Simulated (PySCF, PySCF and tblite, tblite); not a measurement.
# C₆H₁₀OSSi: conformers and averaged spectra, part 4 of 4

PySCF and tblite. Atoms count from 0. Earlier steps stand in the parts before.

## Step 15: Single-point energy, conformer 5: B3LYP/def2-SVP

The job: settings as JSON, then the geometry in Å.

```
{"job": {"xc": "B3LYP", "basis": "def2-SVP", "kind": "sp"}, "charge": 0, "multiplicity": 1}
C     -1.211669    -2.403314     1.029529
C     -1.018684    -1.408478     0.391280
C     -0.780196    -0.202336    -0.341213
C      0.644885    -0.060482    -0.847425
O      1.488685     0.233394     0.223260
Si     3.103026     0.365304     0.260169
C     -1.916125     0.383318    -1.141269
C     -1.473047     1.063853     0.113447
S     -2.566532     1.037001     1.542947
H     -1.384851    -3.282479     1.574125
H      0.958759    -0.995054    -1.330919
H      0.697125     0.744477    -1.592586
H      3.267131     0.667963     1.670560
H      3.744386    -0.879918    -0.170502
H      3.560469     1.437552    -0.630987
H     -2.857803    -0.144624    -1.113403
H     -1.694318     0.850081    -2.089580
H     -0.920280     1.990769     0.033975
H     -1.650762     0.612223     2.411131
```

Standard output:

```text
coarse grid: 17056 points
cycle   1  E = -996.8055029544  dE =  1.266e+00  |g| = 7.523e-01  |ddm| = 4.890e+00
cycle   2  E = -996.6243975279  dE =  1.811e-01  |g| = 1.229e+00  |ddm| = 2.419e+00
cycle   3  E = -996.9194138761  dE = -2.950e-01  |g| = 1.369e-01  |ddm| = 1.679e+00
cycle   4  E = -996.9233295992  dE = -3.916e-03  |g| = 4.167e-02  |ddm| = 2.398e-01
cycle   5  E = -996.9237527126  dE = -4.231e-04  |g| = 1.257e-02  |ddm| = 6.818e-02
cycle   6  E = -996.9237885180  dE = -3.581e-05  |g| = 4.119e-03  |ddm| = 1.932e-02
cycle   7  E = -996.9237916834  dE = -3.165e-06  |g| = 2.198e-03  |ddm| = 7.119e-03
final grid: 155848 points
cycle   8  E = -997.0627444351  dE = -3.226e-05  |g| = 7.886e-03  |ddm| = 4.399e-02
cycle   9  E = -997.0626878855  dE =  5.655e-05  |g| = 1.681e-02  |ddm| = 2.641e-02
cycle  10  E = -997.0627595162  dE = -7.163e-05  |g| = 2.217e-03  |ddm| = 1.850e-02
cycle  11  E = -997.0627607155  dE = -1.199e-06  |g| = 3.320e-04  |ddm| = 2.325e-03
cycle  12  E = -997.0627607397  dE = -2.413e-08  |g| = 1.234e-04  |ddm| = 6.874e-04
cycle  13  E = -997.0627607427  dE = -3.061e-09  |g| = 3.856e-05  |ddm| = 1.829e-04
cycle  14  E = -997.0627607431  dE = -3.381e-10  |g| = 8.687e-06  |ddm| = 6.373e-05
converged SCF energy = -997.0627607431
```

It took 12 s on 1 thread of AMD EPYC 7R43, shared host; peak memory 0.67 GiB.

In short: HOMO -6.32 eV, LUMO 0.31 eV; dipole 1.89 D.

## Step 16: Shieldings, conformer 6: KT2/6-31G*

The job: settings as JSON, then the geometry in Å.

```
{"job": {"xc": "KT2", "basis": "6-31G*", "kind": "nmr", "pop": false}, "charge": 0, "multiplicity": 1}
C     -0.312360    -0.836285     2.875918
C     -0.439114    -0.563895     1.716946
C     -0.588609    -0.228327     0.332780
C      0.326968     0.893286    -0.126949
O      1.640656     0.431799    -0.174172
Si     3.020029     1.262820    -0.344204
C     -0.907732    -1.343639    -0.632174
C     -1.958508    -0.335359    -0.293470
S     -3.351366    -0.807363     0.748029
H     -0.205999    -1.078599     3.890372
H      0.022271     1.237588    -1.124819
H      0.245046     1.740820     0.566196
H      3.056300     1.960852    -1.635428
H      3.165014     2.270470     0.710077
H      3.958819     0.159395    -0.255561
H     -1.011912    -2.336516    -0.220662
H     -0.461292    -1.309811    -1.614838
H     -2.232329     0.409102    -1.030263
H     -3.975686    -1.517087    -0.193475
```

Standard output:

```text
coarse grid: 17056 points
cycle   1  E = -1008.3449884175  dE =  1.244e+00  |g| = 8.525e-01  |ddm| = 4.628e+00
cycle   2  E = -1007.8102034195  dE =  5.348e-01  |g| = 1.785e+00  |ddm| = 3.446e+00
cycle   3  E = -1008.4943479277  dE = -6.841e-01  |g| = 2.356e-01  |ddm| = 2.753e+00
cycle   4  E = -1008.5062590057  dE = -1.191e-02  |g| = 1.001e-01  |ddm| = 4.317e-01
cycle   5  E = -1008.5069893505  dE = -7.303e-04  |g| = 8.628e-02  |ddm| = 1.678e-01
cycle   6  E = -1008.5088955908  dE = -1.906e-03  |g| = 1.765e-02  |ddm| = 9.750e-02
cycle   7  E = -1008.5089746010  dE = -7.901e-05  |g| = 5.060e-03  |ddm| = 2.880e-02
cycle   8  E = -1008.5089814624  dE = -6.861e-06  |g| = 1.171e-03  |ddm| = 8.137e-03
final grid: 155848 points
cycle   9  E = -1008.3277403377  dE = -1.147e-04  |g| = 1.524e-02  |ddm| = 1.417e-01
cycle  10  E = -1008.3275886165  dE =  1.517e-04  |g| = 2.922e-02  |ddm| = 5.220e-02
cycle  11  E = -1008.3277863881  dE = -1.978e-04  |g| = 6.521e-03  |ddm| = 3.736e-02
cycle  12  E = -1008.3277974923  dE = -1.110e-05  |g| = 1.514e-03  |ddm| = 7.683e-03
cycle  13  E = -1008.3277980391  dE = -5.467e-07  |g| = 2.941e-04  |ddm| = 1.771e-03
cycle  14  E = -1008.3277980593  dE = -2.019e-08  |g| = 8.986e-05  |ddm| = 5.005e-04
cycle  15  E = -1008.3277980612  dE = -1.902e-09  |g| = 2.523e-05  |ddm| = 1.719e-04
cycle  16  E = -1008.3277980613  dE = -1.510e-10  |g| = 7.326e-06  |ddm| = 5.034e-05
converged SCF energy = -1008.3277980613

GIAO shielding tensors (ppm)
atom      isotropic    diamagn.    paramagn.     s11        s22        s33       span
  0 C      136.688     283.689    -147.002     68.352     80.722    260.989    192.637
  1 C      125.403     232.742    -107.339     38.530     49.100    288.578    250.048
  2 C      169.797     255.997     -86.201    135.025    163.412    210.953     75.928
  3 C      121.997     246.567    -124.569     97.346    117.756    150.890     53.544
  4 O      308.792     393.286     -84.494    271.747    322.770    331.859     60.112
  5 Si     426.116     883.305    -457.189    379.055    385.146    514.148    135.093
  6 C      168.468     255.135     -86.667    142.657    163.260    199.488     56.830
  7 C      169.051     257.124     -88.073    140.698    160.852    205.603     64.905
  8 S      585.087    1053.784    -468.697    433.259    534.163    787.840    354.581
  9 H       31.082      33.462      -2.380     25.579     26.203     41.465     15.886
 10 H       29.118      31.838      -2.720     23.215     31.478     32.662      9.447
 11 H       27.864      30.761      -2.897     22.681     29.905     31.007      8.326
 12 H       27.058      29.577      -2.519     23.348     25.255     32.569      9.222
 13 H       26.963      29.612      -2.649     23.279     25.484     32.126      8.848
 14 H       27.061      30.138      -3.077     23.079     25.397     32.708      9.629
 15 H       31.384      31.288       0.096     26.645     29.432     38.075     11.430
 16 H       30.940      32.108      -1.168     25.940     28.049     38.831     12.891
 17 H       30.035      32.038      -2.003     21.228     30.296     38.580     17.352
 18 H       30.648      27.799       2.850     23.001     28.743     40.201     17.200
```

Wall time 39 s (1 thread of AMD EPYC 7R43, shared host); peak memory 0.66 GiB.

This run: HOMO -5.42 eV, LUMO -0.46 eV; dipole 1.75 D.

## Step 17: Single-point energy, conformer 6: B3LYP/def2-SVP

Changed since step 16:

```diff
@@ -1,2 +1,2 @@
-{"job": {"xc": "KT2", "basis": "6-31G*", "kind": "nmr", "pop": false}, "charge": 0, "multiplicity": 1}
+{"job": {"xc": "B3LYP", "basis": "def2-SVP", "kind": "sp"}, "charge": 0, "multiplicity": 1}
 C     -0.312360    -0.836285     2.875918
```

Standard output:

```text
coarse grid: 17056 points
cycle   1  E = -996.8014264920  dE =  1.269e+00  |g| = 7.594e-01  |ddm| = 4.897e+00
cycle   2  E = -996.6096707190  dE =  1.918e-01  |g| = 1.252e+00  |ddm| = 2.548e+00
cycle   3  E = -996.9184247683  dE = -3.088e-01  |g| = 1.362e-01  |ddm| = 1.797e+00
cycle   4  E = -996.9223361129  dE = -3.911e-03  |g| = 4.073e-02  |ddm| = 2.424e-01
cycle   5  E = -996.9227569613  dE = -4.208e-04  |g| = 1.162e-02  |ddm| = 6.867e-02
cycle   6  E = -996.9227824454  dE = -2.548e-05  |g| = 6.303e-03  |ddm| = 1.927e-02
cycle   7  E = -996.9227914373  dE = -8.992e-06  |g| = 1.986e-03  |ddm| = 8.012e-03
final grid: 155848 points
cycle   8  E = -997.0616665480  dE = -3.676e-05  |g| = 7.445e-03  |ddm| = 4.721e-02
cycle   9  E = -997.0616208860  dE =  4.566e-05  |g| = 1.527e-02  |ddm| = 2.482e-02
cycle  10  E = -997.0616797736  dE = -5.889e-05  |g| = 2.310e-03  |ddm| = 1.700e-02
cycle  11  E = -997.0616810798  dE = -1.306e-06  |g| = 3.529e-04  |ddm| = 2.351e-03
cycle  12  E = -997.0616811071  dE = -2.730e-08  |g| = 1.310e-04  |ddm| = 7.325e-04
cycle  13  E = -997.0616811107  dE = -3.629e-09  |g| = 4.174e-05  |ddm| = 2.198e-04
cycle  14  E = -997.0616811111  dE = -4.011e-10  |g| = 9.374e-06  |ddm| = 6.460e-05
converged SCF energy = -997.0616811111
```

Wall time 12 s (1 thread of AMD EPYC 7R43, shared host); peak memory 0.65 GiB.

This run: HOMO -6.35 eV, LUMO 0.39 eV; dipole 1.70 D.

## Step 18: Shieldings, conformer 7: KT2/6-31G*

The job: settings as JSON, then the geometry in Å.

```
{"job": {"xc": "KT2", "basis": "6-31G*", "kind": "nmr", "pop": false}, "charge": 0, "multiplicity": 1}
C     -0.912810     2.478164    -1.362888
C     -0.820348     1.488071    -0.695970
C     -0.701126     0.300308     0.095012
C      0.661244     0.123659     0.744573
O      1.593509    -0.258268    -0.216844
Si     3.198819    -0.428715    -0.093642
C     -1.929648    -0.198677     0.815354
C     -1.411101    -0.948218    -0.370934
S     -2.329362    -0.899325    -1.919421
H     -0.997798     3.342017    -1.950900
H      0.966232     1.067583     1.215853
H      0.601495    -0.645052     1.527621
H      3.489832    -0.826486    -1.458163
H      3.833403     0.824509     0.324890
H      3.538684    -1.452137     0.903256
H     -2.837965     0.371619     0.687107
H     -1.810353    -0.636553     1.795881
H     -0.902818    -1.891328    -0.220677
H     -3.239692    -1.801920    -1.545937
```

Standard output:

```text
coarse grid: 17056 points
cycle   1  E = -1008.3440197056  dE =  1.245e+00  |g| = 8.522e-01  |ddm| = 4.631e+00
cycle   2  E = -1007.8111473467  dE =  5.329e-01  |g| = 1.782e+00  |ddm| = 3.402e+00
cycle   3  E = -1008.4932758801  dE = -6.821e-01  |g| = 2.382e-01  |ddm| = 2.713e+00
cycle   4  E = -1008.5053313450  dE = -1.206e-02  |g| = 1.008e-01  |ddm| = 4.280e-01
cycle   5  E = -1008.5060580698  dE = -7.267e-04  |g| = 8.637e-02  |ddm| = 1.679e-01
cycle   6  E = -1008.5079740677  dE = -1.916e-03  |g| = 1.757e-02  |ddm| = 9.813e-02
cycle   7  E = -1008.5080534334  dE = -7.937e-05  |g| = 4.097e-03  |ddm| = 2.690e-02
cycle   8  E = -1008.5080580658  dE = -4.632e-06  |g| = 1.003e-03  |ddm| = 6.761e-03
final grid: 155848 points
cycle   9  E = -1008.3275259203  dE = -1.127e-04  |g| = 1.486e-02  |ddm| = 1.190e-01
cycle  10  E = -1008.3273822606  dE =  1.437e-04  |g| = 2.858e-02  |ddm| = 4.942e-02
cycle  11  E = -1008.3275690243  dE = -1.868e-04  |g| = 6.360e-03  |ddm| = 3.598e-02
cycle  12  E = -1008.3275795101  dE = -1.049e-05  |g| = 1.556e-03  |ddm| = 7.588e-03
cycle  13  E = -1008.3275800864  dE = -5.764e-07  |g| = 3.069e-04  |ddm| = 1.832e-03
cycle  14  E = -1008.3275801101  dE = -2.367e-08  |g| = 8.094e-05  |ddm| = 5.322e-04
cycle  15  E = -1008.3275801117  dE = -1.627e-09  |g| = 2.189e-05  |ddm| = 1.585e-04
cycle  16  E = -1008.3275801118  dE = -1.132e-10  |g| = 7.629e-06  |ddm| = 4.348e-05
converged SCF energy = -1008.3275801118

GIAO shielding tensors (ppm)
atom      isotropic    diamagn.    paramagn.     s11        s22        s33       span
  0 C      136.900     283.964    -147.065     72.143     78.031    260.525    188.382
  1 C      125.386     232.733    -107.346     42.581     44.707    288.872    246.291
  2 C      170.431     256.100     -85.669    140.183    159.925    211.184     71.001
  3 C      121.618     246.365    -124.747     97.459    117.832    149.563     52.104
  4 O      307.745     394.054     -86.309    270.037    321.946    331.251     61.214
  5 Si     426.367     883.399    -457.031    380.021    384.834    514.247    134.227
  6 C      166.692     256.792     -90.100    143.009    161.071    195.994     52.985
  7 C      169.305     255.729     -86.423    138.831    160.712    208.373     69.542
  8 S      579.757    1054.604    -474.847    422.985    533.038    783.248    360.263
  9 H       31.084      33.563      -2.480     25.774     26.009     41.468     15.694
 10 H       27.777      30.521      -2.743     22.833     29.082     31.418      8.586
 11 H       29.091      31.738      -2.647     23.343     31.111     32.819      9.477
 12 H       27.050      30.230      -3.181     23.029     25.513     32.607      9.579
 13 H       26.982      29.610      -2.628     23.235     25.391     32.319      9.084
 14 H       27.069      29.651      -2.582     23.363     25.297     32.545      9.181
 15 H       31.451      30.603       0.848     26.575     29.471     38.308     11.734
 16 H       31.141      31.632      -0.491     25.569     28.554     39.300     13.731
 17 H       29.824      32.646      -2.822     22.092     29.301     38.078     15.986
 18 H       30.555      28.138       2.416     22.958     28.543     40.163     17.206
```

Wall time 39 s (1 thread of AMD EPYC 7R43, shared host); peak memory 0.66 GiB.

In short: HOMO -5.36 eV, LUMO -0.45 eV; dipole 2.43 D.

## Step 19: Single-point energy, conformer 7: B3LYP/def2-SVP

Changed since step 18:

```diff
@@ -1,2 +1,2 @@
-{"job": {"xc": "KT2", "basis": "6-31G*", "kind": "nmr", "pop": false}, "charge": 0, "multiplicity": 1}
+{"job": {"xc": "B3LYP", "basis": "def2-SVP", "kind": "sp"}, "charge": 0, "multiplicity": 1}
 C     -0.912810     2.478164    -1.362888
```

Standard output:

```text
coarse grid: 17056 points
cycle   1  E = -996.8012535012  dE =  1.269e+00  |g| = 7.586e-01  |ddm| = 4.893e+00
cycle   2  E = -996.6125385334  dE =  1.887e-01  |g| = 1.246e+00  |ddm| = 2.486e+00
cycle   3  E = -996.9181439801  dE = -3.056e-01  |g| = 1.376e-01  |ddm| = 1.735e+00
cycle   4  E = -996.9220583557  dE = -3.914e-03  |g| = 4.264e-02  |ddm| = 2.369e-01
cycle   5  E = -996.9225064092  dE = -4.481e-04  |g| = 1.229e-02  |ddm| = 6.840e-02
cycle   6  E = -996.9225347485  dE = -2.834e-05  |g| = 6.459e-03  |ddm| = 1.961e-02
cycle   7  E = -996.9225441992  dE = -9.451e-06  |g| = 2.197e-03  |ddm| = 8.534e-03
final grid: 155848 points
cycle   8  E = -997.0615333521  dE = -3.164e-05  |g| = 7.714e-03  |ddm| = 4.054e-02
cycle   9  E = -997.0614811224  dE =  5.223e-05  |g| = 1.622e-02  |ddm| = 2.491e-02
cycle  10  E = -997.0615476674  dE = -6.655e-05  |g| = 2.258e-03  |ddm| = 1.726e-02
cycle  11  E = -997.0615489144  dE = -1.247e-06  |g| = 3.251e-04  |ddm| = 2.342e-03
cycle  12  E = -997.0615489376  dE = -2.319e-08  |g| = 1.228e-04  |ddm| = 6.735e-04
cycle  13  E = -997.0615489406  dE = -2.971e-09  |g| = 3.972e-05  |ddm| = 1.788e-04
cycle  14  E = -997.0615489409  dE = -3.570e-10  |g| = 8.199e-06  |ddm| = 5.764e-05
converged SCF energy = -997.0615489409
```

It took 12 s on 1 thread of AMD EPYC 7R43, shared host; peak memory 0.65 GiB.

In short: HOMO -6.28 eV, LUMO 0.40 eV; dipole 2.29 D.

## Step 20: The ensemble: properties at KT2/6-31G*

The job: settings as JSON, then the geometry in Å.

```
{"job": {"study": "conf", "smiles": "C#C[C@@]1(CO[SiH3])C[C@H]1S", "search": {"seed": 3262, "n_embed": 150, "ff_keep": 22, "window": 3.0, "nmax": 10, "temps": [250, 273.15, 298.15, 323.15, 373.15], "t_ref": 298.15, "order": 0.002}, "level": {"nmr": {"xc": "KT2", "basis": "6-31G*"}, "sp": {"xc": "B3LYP", "basis": "def2-SVP"}}, "kind": "conf"}, "charge": 0, "multiplicity": 1}
C     -2.275058    -2.082686     1.529725
C     -1.555137    -1.276749     1.013702
C     -0.706833    -0.300387     0.400599
C      0.690756    -0.822060     0.092941
O      1.455637     0.164307    -0.523878
Si     2.987134     0.091839    -1.051615
C     -1.332895     0.703390    -0.533548
C     -0.841698     1.145062     0.809192
S     -2.024358     1.581151     2.095687
H     -2.906335    -2.785400     1.984547
H      1.170110    -1.144147     1.027807
H      0.608423    -1.701582    -0.560644
H      3.097145     1.446325    -1.566666
H      3.909857    -0.203683     0.047301
H      3.139019    -0.946278    -2.074930
H     -2.400265     0.638879    -0.685283
H     -0.762908     1.005080    -1.399315
H      0.070756     1.723494     0.861829
H     -2.333155     2.772696     1.581142
```

Standard output:

```text
conformer  sym    E(xTB)   E(DFT)   G(298.15 K)  weight  dipole/D
    1     C1      0.000    0.158    0.294   0.3162    2.001
    2     C1      0.861    2.152    2.200   0.0127    1.223
    3     C1      0.996    0.000    0.000   0.5190    1.600
    4     C1      1.046    2.169    2.137   0.0141    2.139
    5     C1      1.273    1.140    0.991   0.0975    1.892
    6     C1      2.208    2.137    1.917   0.0204    1.698
    7     C1      2.400    2.141    1.927   0.0201    2.291

mean shielding (ppm) by class
class atoms           250 K   273.15 K   298.15 K   323.15 K   373.15 K
  0 C  0            135.401     135.39    135.382    135.376    135.371
  1 C  1            126.483    126.425    126.364    126.307      126.2
  2 C  2            171.475     171.38    171.282     171.19    171.025
  3 C  3            130.118    129.888    129.638     129.39    128.919
  4 O  4            317.864    317.593    317.295      317.0    316.439
  5 Si 5            423.499    423.569    423.645    423.721    423.866
  6 C  6            170.833    170.794    170.745    170.693    170.585
  7 C  7             171.15    171.102     171.05    170.997    170.895
  8 S  8            594.929    594.856    594.759    594.653    594.437
  9 H  9             31.089     31.087     31.084     31.081     31.077
 10 H  10             28.18     28.177     28.175     28.174     28.175
 11 H  11            28.339     28.352     28.364     28.376     28.396
 12 H  12,13,14      27.078     27.077     27.076     27.074     27.072
 13 H  15            31.628     31.625     31.623      31.62     31.615
 14 H  16            30.853     30.859     30.867     30.874     30.887
 15 H  17            29.935     29.939     29.943     29.946     29.953
 16 H  18            30.569      30.56     30.551     30.543      30.53
```

The search (ETKDG and KDG, MMFF94s, GFN2-xTB) embedded 150 structures, kept 9 distinct ones after the force field and 7 after xTB; 7 were carried on (window 3.0 kcal/mol at the search's own energies). Energies: B3LYP/def2-SVP with D3(BJ).

Conformer by conformer (298 K):

| no. | group | mirror pair | ΔE xTB | ΔE DFT | ΔG | weight (%) | μ (D) | C6–C2–C3–O4 (°) | C2–C3–O4–Si5 (°) | C2–C7–S8–H18 (°) | A, B, C (GHz) |
| --- | --- | --- | --- | --- | --- | --- | --- | --- | --- | --- | --- |
| 1 | C1 | no | 0.00 | 0.16 | 0.29 | 31.6 | 2.00 | 33 | -179 | -23 | 1.98, 0.62, 0.52 |
| 2 | C1 | no | 0.86 | 2.15 | 2.20 | 1.3 | 1.22 | -74 | -174 | -20 | 2.61, 0.55, 0.49 |
| 3 | C1 | no | 1.00 | 0.00 | 0.00 | 51.9 | 1.60 | 33 | -179 | -147 | 2.01, 0.62, 0.52 |
| 4 | C1 | no | 1.05 | 2.17 | 2.14 | 1.4 | 2.14 | 142 | 176 | -12 | 1.80, 0.63, 0.58 |
| 5 | C1 | no | 1.27 | 1.14 | 0.99 | 9.8 | 1.89 | 139 | 174 | 59 | 1.81, 0.63, 0.59 |
| 6 | C1 | no | 2.21 | 2.14 | 1.92 | 2.0 | 1.70 | -74 | -168 | -144 | 2.64, 0.55, 0.49 |
| 7 | C1 | no | 2.40 | 2.14 | 1.93 | 2.0 | 2.29 | 139 | 173 | -149 | 1.82, 0.63, 0.59 |

Energies in kcal/mol. ΔG holds xTB vibrations and rotation, symmetry numbers and mirror pairs.

Weights (%) by temperature:

| no. | 250 K | 273 K | 298 K | 323 K | 373 K |
| --- | --- | --- | --- | --- | --- |
| 3 | 56.8 | 54.4 | 51.9 | 49.6 | 45.5 |
| 1 | 31.9 | 31.9 | 31.6 | 31.2 | 30.3 |
| 5 | 7.5 | 8.7 | 9.8 | 10.7 | 12.2 |
| 6 | 1.1 | 1.6 | 2.0 | 2.6 | 3.6 |
| 7 | 1.1 | 1.5 | 2.0 | 2.5 | 3.5 |
| 4 | 0.8 | 1.1 | 1.4 | 1.8 | 2.6 |

How the weights hang on the way they are made:

| scheme | 3 | 1 | 5 | 6 | 7 | 4 | mean μ (D) |
| --- | --- | --- | --- | --- | --- | --- | --- |
| DFT free energy | 52 | 32 | 10 | 2 | 2 | 1 | 1.77 |
| DFT energy, symmetry counted | 50 | 38 | 7 | 1 | 1 | 1 | 1.79 |
| DFT energy alone | 50 | 38 | 7 | 1 | 1 | 1 | 1.79 |
| xTB energy, symmetry counted | 11 | 57 | 7 | 1 | 1 | 10 | 1.86 |
| xTB free energy | 12 | 50 | 9 | 2 | 2 | 11 | 1.85 |
| lowest conformer only | 100 | 0 | 0 | 0 | 0 | 0 | 1.60 |
| equal weights | 14 | 14 | 14 | 14 | 14 | 14 | 1.83 |
| conformers found from three starts alone | 0 | 96 | 0 | 0 | 0 | 0 | 1.97 |

Shifts against references run at the same level ($^{1}$H TMS 32.38, $^{13}$C TMS 194.6, $^{17}$O H2O 320.2, $^{29}$Si TMS 408.6 ppm of shielding), by class of atoms, at 298 K:

| atoms | environment | no. 3 | no. 1 | no. 5 | average |
| --- | --- | --- | --- | --- | --- |
| C1 | alkyne carbon | 67.4 | 69.1 | 69.6 | 68.3 |
| C3 | sp3 CH2 bonded to O | 63.7 | 63.2 | 72.6 | 65.0 |
| C0 | terminal alkyne carbon | 58.6 | 60.4 | 59.3 | 59.3 |
| C6 | three-membered-ring carbon | 24.2 | 22.7 | 24.6 | 23.9 |
| C7 | three-membered-ring carbon | 23.0 | 24.1 | 23.9 | 23.6 |
| C2 | three-membered-ring carbon | 22.1 | 24.0 | 26.8 | 23.4 |
| H12, H13, H14 | hydrogen on a silicon bonded to O | 5.29 | 5.32 | 5.32 | 5.31 |
| H10 | hydrogen on an sp3 CH2 bonded to O | 4.16 | 4.21 | 4.62 | 4.21 |
| H11 | hydrogen on an sp3 CH2 bonded to O | 4.11 | 4.14 | 3.24 | 4.02 |
| H17 | hydrogen on a three-membered-ring carbon | 2.59 | 2.16 | 2.65 | 2.44 |
| H18 | hydrogen on a thiol sulfur | 1.73 | 1.84 | 2.30 | 1.83 |
| H16 | hydrogen on a three-membered-ring carbon | 1.56 | 1.58 | 1.21 | 1.52 |
| H9 | hydrogen on a terminal alkyne carbon | 1.25 | 1.35 | 1.35 | 1.30 |
| H15 | hydrogen on a three-membered-ring carbon | 0.86 | 0.50 | 1.07 | 0.76 |
| O4 | oxygen bonded to C, Si | 1.7 | -0.1 | 12.6 | 2.9 |
| Si5 | silicon bonded to O, 3 H | -14.7 | -14.3 | -17.4 | -15.0 |
| S8 | thiol sulfur | 590 (σ) | 607 (σ) | 583 (σ) | 595 (σ) |

Effective distances for nuclear Overhauser effects, ⟨r⁻⁶⟩^(−1/6) over all pairs of two classes (Å): H10···H11 1.78; H15···H16 1.82; H16···H17 2.52; H17···H18 2.85; H11···H16 2.96; H15···H18 2.97; H10···H17 3.07; H15···H17 3.11.

## Step 21: Outcome

This closing draws on all 4 parts.

| quantity | value |
| --- | --- |
| conformers | 7; the first in weight is no. 3 (C1), 52 % at 298 K |
| root-mean-square dipole | 1.79 D |
| averaged $^{13}$C shifts (KT2/6-31G*) | 68.3, 65.0, 59.3, 23.9, 23.6, 23.4 ppm |
| averaged $^{1}$H shifts (KT2/6-31G*) | 5.31, 4.21, 4.02, 2.44, 1.83, 1.52, 1.30, 0.76 ppm |
| averaged $^{29}$Si shifts (KT2/6-31G*) | -15.0 ppm |

**Reading.** At 298 K conformer 3 holds 52 % of the ensemble (57 % at 250 K, 46 % at 373 K). xTB puts no. 1 lowest, DFT no. 3. Among conformers over 5 %, C3 differs by 9.4 ppm, while the average moves by 1.2 ppm from 250 to 373 K. Protons on O, N, S or Se exchange and bind to solvent, so their values hold for the lone molecule only.
